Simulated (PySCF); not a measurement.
# C3H8GeO: core binding energies at several levels of theory, part 3 of 3

PySCF 2.14.0. Atoms count from 0. Earlier steps stand in the parts before.

### Step 10. Core-electron binding energies: SCAN, non-relativistic

The job: settings as JSON, then the geometry in Å.

```
{"job": {"kind": "xps", "x2c": false}, "charge": 0, "multiplicity": 1}
C      2.051997     0.982841    -0.185716
C      1.408163     0.058465     0.533629
Ge     0.185640    -1.213046    -0.267168
O     -1.459257    -0.975612     0.387786
C     -2.121254     0.238861     0.187986
H      2.746034     1.699300     0.268750
H      1.918006     1.066951    -1.270644
H      1.574063     0.017537     1.617282
H      0.169749    -0.968823    -1.794342
H      0.508819    -2.668294     0.095970
H     -1.556235     1.106484     0.581110
H     -2.333313     0.436059    -0.881581
H     -3.087456     0.202083     0.716840
```

Method: delta-SCF UKS SCAN, pcX-2 on the ionised atom, pcseg-1 elsewhere, non-relativistic.

Standard output:

```text
ground state, core basis on atom 0 (C), 154 functions
  cycle   1  E = -2270.82799390  |g| = 7.24e-01
  cycle   2  E = -2270.45932191  |g| = 1.49e+00
  cycle   3  E = -2270.93007222  |g| = 2.28e-01
  cycle   4  E = -2270.94164971  |g| = 6.87e-02
  cycle   5  E = -2270.94288251  |g| = 1.24e-02
  cycle   6  E = -2270.94293020  |g| = 2.82e-03
  cycle   7  E = -2270.94293189  |g| = 2.23e-03
  cycle   8  E = -2270.94293573  |g| = 6.29e-04
  cycle   9  E = -2270.94293473  |g| = 8.12e-05
  E(ground) = -2271.08213630 Eh
hole in C 1s of atom 0
  cycle   1  E = -2259.68405484  |g| = 1.50e+00
  cycle   2  E = -2257.48268113  |g| = 2.25e+00
  cycle   3  E = -2259.71601751  |g| = 1.05e+00
  cycle   4  E = -2260.20123513  |g| = 3.65e-01
  cycle   5  E = -2260.25059970  |g| = 1.78e-01
  cycle   6  E = -2260.26368070  |g| = 4.84e-02
  cycle   7  E = -2260.26497460  |g| = 2.00e-02
  cycle   8  E = -2260.26516903  |g| = 9.02e-03
  cycle   9  E = -2260.26522398  |g| = 4.08e-03
  cycle  10  E = -2260.26524458  |g| = 2.07e-03
  cycle  11  E = -2260.26525436  |g| = 1.17e-03
  cycle  12  E = -2260.26525536  |g| = 3.92e-04
  E(ion) = -2260.40339185 Eh   <S^2> = 0.7981   hole on atom = 1.000   binding energy = 290.583 eV
ground state, core basis on atom 1 (C), 154 functions
  cycle   1  E = -2270.94398580  |g| = 4.79e-02
  cycle   2  E = -2270.94304425  |g| = 6.65e-02
  cycle   3  E = -2270.94411742  |g| = 2.12e-02
  cycle   4  E = -2270.94424001  |g| = 3.26e-03
  cycle   5  E = -2270.94424582  |g| = 7.17e-04
  cycle   6  E = -2270.94424580  |g| = 3.24e-04
  E(ground) = -2271.08356815 Eh
hole in C 1s of atom 1
  cycle   1  E = -2259.69260298  |g| = 1.51e+00
  cycle   2  E = -2257.03730616  |g| = 2.39e+00
  cycle   3  E = -2259.73420458  |g| = 1.04e+00
  cycle   4  E = -2260.21792825  |g| = 3.66e-01
  cycle   5  E = -2260.26757007  |g| = 1.65e-01
  cycle   6  E = -2260.27884385  |g| = 3.65e-02
  cycle   7  E = -2260.27950707  |g| = 1.45e-02
  cycle   8  E = -2260.27965318  |g| = 6.87e-03
  cycle   9  E = -2260.27969673  |g| = 4.51e-03
  cycle  10  E = -2260.27972916  |g| = 2.77e-03
  cycle  11  E = -2260.27974752  |g| = 1.30e-03
  cycle  12  E = -2260.27975279  |g| = 6.34e-04
  cycle  13  E = -2260.27975584  |g| = 2.51e-04
  E(ion) = -2260.41777352 Eh   <S^2> = 0.8078   hole on atom = 1.000   binding energy = 290.231 eV
ground state, core basis on atom 3 (O), 154 functions
  cycle   1  E = -2270.97193993  |g| = 6.41e-02
  cycle   2  E = -2270.97081785  |g| = 8.64e-02
  cycle   3  E = -2270.97213620  |g| = 2.85e-02
  cycle   4  E = -2270.97228859  |g| = 3.69e-03
  cycle   5  E = -2270.97229128  |g| = 1.40e-03
  cycle   6  E = -2270.97229232  |g| = 4.46e-04
  E(ground) = -2271.10935180 Eh
hole in O 1s of atom 3
  cycle   1  E = -2250.40081165  |g| = 2.23e+00
  cycle   2  E = -2249.65153819  |g| = 2.34e+00
  cycle   3  E = -2251.12550035  |g| = 5.13e-01
  cycle   4  E = -2251.16909190  |g| = 3.27e-01
  cycle   5  E = -2251.23236848  |g| = 1.07e-01
  cycle   6  E = -2251.23769452  |g| = 5.23e-02
  cycle   7  E = -2251.23914728  |g| = 7.50e-03
  cycle   8  E = -2251.23917792  |g| = 3.00e-03
  cycle   9  E = -2251.23918521  |g| = 6.91e-04
  cycle  10  E = -2251.23918396  |g| = 2.71e-04
  E(ion) = -2251.37743338 Eh   <S^2> = 0.7631   hole on atom = 1.000   binding energy = 536.933 eV
ground state, core basis on atom 4 (C), 154 functions
  cycle   1  E = -2270.94215460  |g| = 8.88e-02
  cycle   2  E = -2270.93798870  |g| = 1.67e-01
  cycle   3  E = -2270.94332480  |g| = 1.24e-02
  cycle   4  E = -2270.94335554  |g| = 3.56e-03
  cycle   5  E = -2270.94335917  |g| = 1.04e-03
  cycle   6  E = -2270.94336050  |g| = 8.42e-05
  E(ground) = -2271.08183315 Eh
hole in C 1s of atom 4
  cycle   1  E = -2259.66536396  |g| = 1.50e+00
  cycle   2  E = -2257.31677152  |g| = 2.42e+00
  cycle   3  E = -2259.65802205  |g| = 1.06e+00
  cycle   4  E = -2260.13454532  |g| = 4.68e-01
  cycle   5  E = -2260.20494040  |g| = 1.73e-01
  cycle   6  E = -2260.21463988  |g| = 6.30e-02
  cycle   7  E = -2260.21677123  |g| = 1.50e-02
  cycle   8  E = -2260.21682609  |g| = 1.17e-02
  cycle   9  E = -2260.21690392  |g| = 3.04e-03
  cycle  10  E = -2260.21691046  |g| = 1.29e-03
  cycle  11  E = -2260.21691284  |g| = 4.51e-04
  E(ion) = -2260.35497597 Eh   <S^2> = 0.7714   hole on atom = 1.000   binding energy = 291.893 eV
```

Wall time 28 s (1 thread of Arm Neoverse V2, shared host); peak memory 0.52 GiB.

Binding energies by hole, beside the orbital energy of the ground state; the difference holds orbital relaxation and, for a density functional, its self-interaction error:

```
     hole  stands for                environment  ΔSCF (eV)  −ε (eV)   ⟨S²⟩
C1s on C0          C0       terminal =CH2 carbon     290.58    274.0  0.798
C1s on C1          C1                  alkene CH     290.23    273.8  0.808
O1s on O3          O3     oxygen bonded to C, Ge     536.93    515.8  0.763
C1s on C4          C4  methyl carbon bonded to O     291.89    274.6  0.771
```

### Step 11. What came out

This closing draws on all 3 parts.

```
                                                  quantity                               value
                                               point group                                  C1
                      rotational constants (main isotopes)                4.93, 2.28, 1.74 GHz
                          C1s binding energies, SCAN/pcX-2  C4 291.98, C0 290.68, C1 290.34 eV
                          O1s binding energies, SCAN/pcX-2                        O3 537.30 eV
                         C1s binding energies, B3LYP/pcX-2  C4 292.05, C0 290.83, C1 290.44 eV
                         O1s binding energies, B3LYP/pcX-2                        O3 537.07 eV
                          C1s binding energies, PBE0/pcX-2  C4 291.44, C0 290.28, C1 289.93 eV
                          O1s binding energies, PBE0/pcX-2                        O3 536.60 eV
                           C1s binding energies, PBE/pcX-2  C4 291.04, C0 289.87, C1 289.56 eV
                           O1s binding energies, PBE/pcX-2                        O3 536.38 eV
                            O1s binding energies, HF/pcX-2                        O3 536.46 eV
C1s binding energies, HF/pcX-2 (standing for 1 of 3 atoms)                        C4 291.92 eV
                          C1s binding energies, SCAN/pcX-1  C4 291.99, C0 290.70, C1 290.36 eV
                          O1s binding energies, SCAN/pcX-1                        O3 537.39 eV
                      C1s binding energies, SCAN/def2-TZVP  C4 292.36, C0 291.10, C1 290.80 eV
                      O1s binding energies, SCAN/def2-TZVP                        O3 538.01 eV
        C1s binding energies, SCAN/pcX-2, non-relativistic  C4 291.89, C0 290.58, C1 290.23 eV
        O1s binding energies, SCAN/pcX-2, non-relativistic                        O3 536.93 eV
```

In words: Single values in the summary come from the first sound run of each kind (SCAN/pcX-2), which need not be the best level. The start of the PBE0/def2-SVP relaxation was shaken at random by about 0.01 Å, so part of the energy gained, and of the first lengths quoted, undoes that. Over 7 steps the energy fell by 0.206 eV; of the close pairs, Ge2–O3 changed most, 1.716 to 1.786 Å. At SCAN/pcX-2: The C1s levels kept as sound span 1.64 eV, from C1 (alkene CH) up to C4 (methyl carbon bonded to O). At B3LYP/pcX-2: C4 (methyl carbon bonded to O) binds its C1s electron 1.61 eV more tightly than C1 (alkene CH). At PBE0/pcX-2: C4 (methyl carbon bonded to O) binds its C1s electron 1.51 eV more tightly than C1 (alkene CH). At PBE/pcX-2: The C1s levels kept as sound span 1.48 eV, from C1 (alkene CH) up to C4 (methyl carbon bonded to O). At SCAN/pcX-1: C4 (methyl carbon bonded to O) binds its C1s electron 1.63 eV more tightly than C1 (alkene CH). At SCAN/def2-TZVP: C4 (methyl carbon bonded to O) binds its C1s electron 1.56 eV more tightly than C1 (alkene CH). At SCAN/pcX-2, non-relativistic: C4 (methyl carbon bonded to O) binds its C1s electron 1.66 eV more tightly than C1 (alkene CH).
